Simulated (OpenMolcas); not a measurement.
**C, step by step**

Aim: a series of 9 runs (UHF/def2-TZVPP, CASSCF(4,4)/def2-TZVPP, CASPT2(4,4)/def2-TZVPP, CASPT2[IPEA 0](4,4)/def2-TZVPP, SC-NEVPT2(4,4)/def2-TZVPP, PC-NEVPT2(4,4)/def2-TZVPP, MC-PDFT[tPBE](4,4)/def2-TZVPP, MC-PDFT[ftPBE](4,4)/def2-TZVPP, and more) of C. 

The calculation is run with OpenMolcas 26.06.

52 further runs of the same task are left out: 52 set aside as unsound or not needed.

## Step 1: The energy at UHF/def2-TZVPP (run 1)

coord.xyz reads:

```xyz
1

C      0.000000     0.000000     0.000000
```

step1.inp reads:

```
>>> EXPORT MOLCAS_PRINT=2

&GATEWAY
  BasLib
  $CurrDir
  Coord
  coord.xyz
  Basis
  def2-TZVPP
  Group
  NoSym

&SEWARD

&SCF
  UHF
  Spin
  3
  PrOrbitals
  1 1
```

The basis set def2-TZVPP is read from a file made from the Basis Set Exchange's data (not shown).

Run with:

```bash
$ export MOLCAS_MEM=1860
$ pymolcas step1.inp > step1.log
```

The log of the run:

```text
--- Start Module: gateway ---
[...]
--- Stop Module: gateway /rc=_RC_ALL_IS_WELL_ ---
--- Start Module: seward ---
[...]
      Basis functions           31
--- Stop Module: seward /rc=_RC_ALL_IS_WELL_ ---
--- Start Module: scf ---
[...]
       Convergence after  19 Iterations
[...]
::    Total SCF energy                                -37.6924788288
[...]
      Total spin, S                                     1.0033232183
[...]
      Total electronic charge=    6.000000
      Total            charge=   -0.000000
[...]
      Dipole Moment (debye):
      Origin of the operator (angstrom)=    0.0000    0.0000    0.0000
                   X=  1.1718E-15               Y= -1.7983E-15               Z= -4.3269E-17           Total=  2.1469E-15
      Quadrupole Moment (debye*angstrom):
[...]
--- Stop Module: scf /rc=_RC_ALL_IS_WELL_ ---
[...]
```

Wall time 1.6 s (1 thread of Arm Neoverse V2, shared host); peak memory 0.37 GiB.

## Step 2: The C atom: a single-point energy at CASSCF(4,4)/def2-TZVPP (run 2)

coord.xyz is that of step 1.

step2.input reads:

```
* C CASSCF

&GATEWAY
  BasLib = $CurrDir
  Coord = coord.xyz
  Basis = def2-TZVPP
  Group = NoSym

&SEWARD

&RASSCF
  FileOrb = $CurrDir/step1.UnaOrb
  Spin = 3
  Nactel = 4 0 0
  Inactive = 1
  Ras2 = 4
  OrbListing = Few
```

The basis set def2-TZVPP is read from a file made from the Basis Set Exchange's data (not shown).

Run the same way, it converges to -37.69755 Eh (log not shown).

Runs 3 to 5 aren't shown in full; the table further down has their settings and results.

## Step 3: The C atom: the energy at PC-NEVPT2(4,4)/def2-TZVPP (run 6)

coord.xyz is that of step 2.

step6.inp reads:

```
&GATEWAY
  BasLib=$CurrDir
  Coord=coord.xyz
  Basis=def2-TZVPP
  Group=NoSym

&SEWARD

&RASSCF
  FileOrb=$CurrDir/step2.RasOrb
  Spin=3
  Nactel=4 0 0
  Inactive=1
  Ras2=4
  OrbListing=Few

&CASPT2
  PC-NEVPT2
  Frozen=1
```

The basis set def2-TZVPP is read from a file made from the Basis Set Exchange's data (not shown).

Run the same way, it converges to -37.75551 Eh (log not shown).

Runs 7 to 8 aren't shown in full; the table further down has their settings and results.

## Step 4: The C atom: a single-point energy at MRCI(4,4)/def2-TZVPP (run 9)

coord.xyz is that of step 3.

step9.inp reads:

```
* C MRCI

&GATEWAY
  BASLIB=$CurrDir
  COORD=coord.xyz
  BASIS=def2-TZVPP
  GROUP=NoSym

&SEWARD

&RASSCF
  FILEORB=$CurrDir/step2.RasOrb
  SPIN=3
  NACTEL=4 0 0
  INACTIVE=1
  RAS2=4
  ORBLISTING=Few

&MOTRA
  LUMORB
  FROZEN=1

&GUGA
  ELECTRONS=4
  SPIN=3
  INACTIVE=0
  ACTIVE=4
  CIALL=1

&MRCI
  SDCI
```

The basis set def2-TZVPP is read from a file made from the Basis Set Exchange's data (not shown).

Run the same way, it converges to -37.77956 Eh (log not shown).

## Step 5: All runs side by side

```csv
run,level,active rule,inactive,energy (Eh),dipole moment (D) of the reference,wall time
1,UHF/def2-TZVPP,–,–,-37.692479,0.00,1.6 s
2,"CASSCF(4,4)/def2-TZVPP",full valence,1,-37.697550,0.00,1.5 s
3,"CASPT2(4,4)/def2-TZVPP",full valence,1,-37.761972,0.00,1.5 s
4,"CASPT2[IPEA 0](4,4)/def2-TZVPP",full valence,1,-37.766894,0.00,1.5 s
5,"SC-NEVPT2(4,4)/def2-TZVPP",full valence,1,-37.755304,0.00,1.5 s
6,"PC-NEVPT2(4,4)/def2-TZVPP",full valence,1,-37.755511,0.00,1.4 s
7,"MC-PDFT[tPBE](4,4)/def2-TZVPP",full valence,1,-37.789604,0.00,1.6 s
8,"MC-PDFT[ftPBE](4,4)/def2-TZVPP",full valence,1,-37.803383,0.00,1.6 s
9,"MRCI(4,4)/def2-TZVPP",full valence,1,-37.779561,0.00,1.6 s
```

## Step 6: Summary of results

| quantity | value |
| --- | --- |
| C atom, run 9: total energy | -37.77956 Eh |
| C atom, run 9: dipole moment (CASSCF density) | 0.00 D |

What this shows: Below the UHF energy at the same shape and in the same basis (def2-TZVPP): CASSCF(4,4) -5.1 mEh; CASPT2(4,4) -69.5 mEh; CASPT2[IPEA 0](4,4) -74.4 mEh; SC-NEVPT2(4,4) -62.8 mEh; PC-NEVPT2(4,4) -63.0 mEh; MRCI(4,4) -87.1 mEh. Active-space methods hold only the correlation inside their space unless a perturbation or CI step follows. All runs together took 14 s, the longest 1.6 s.
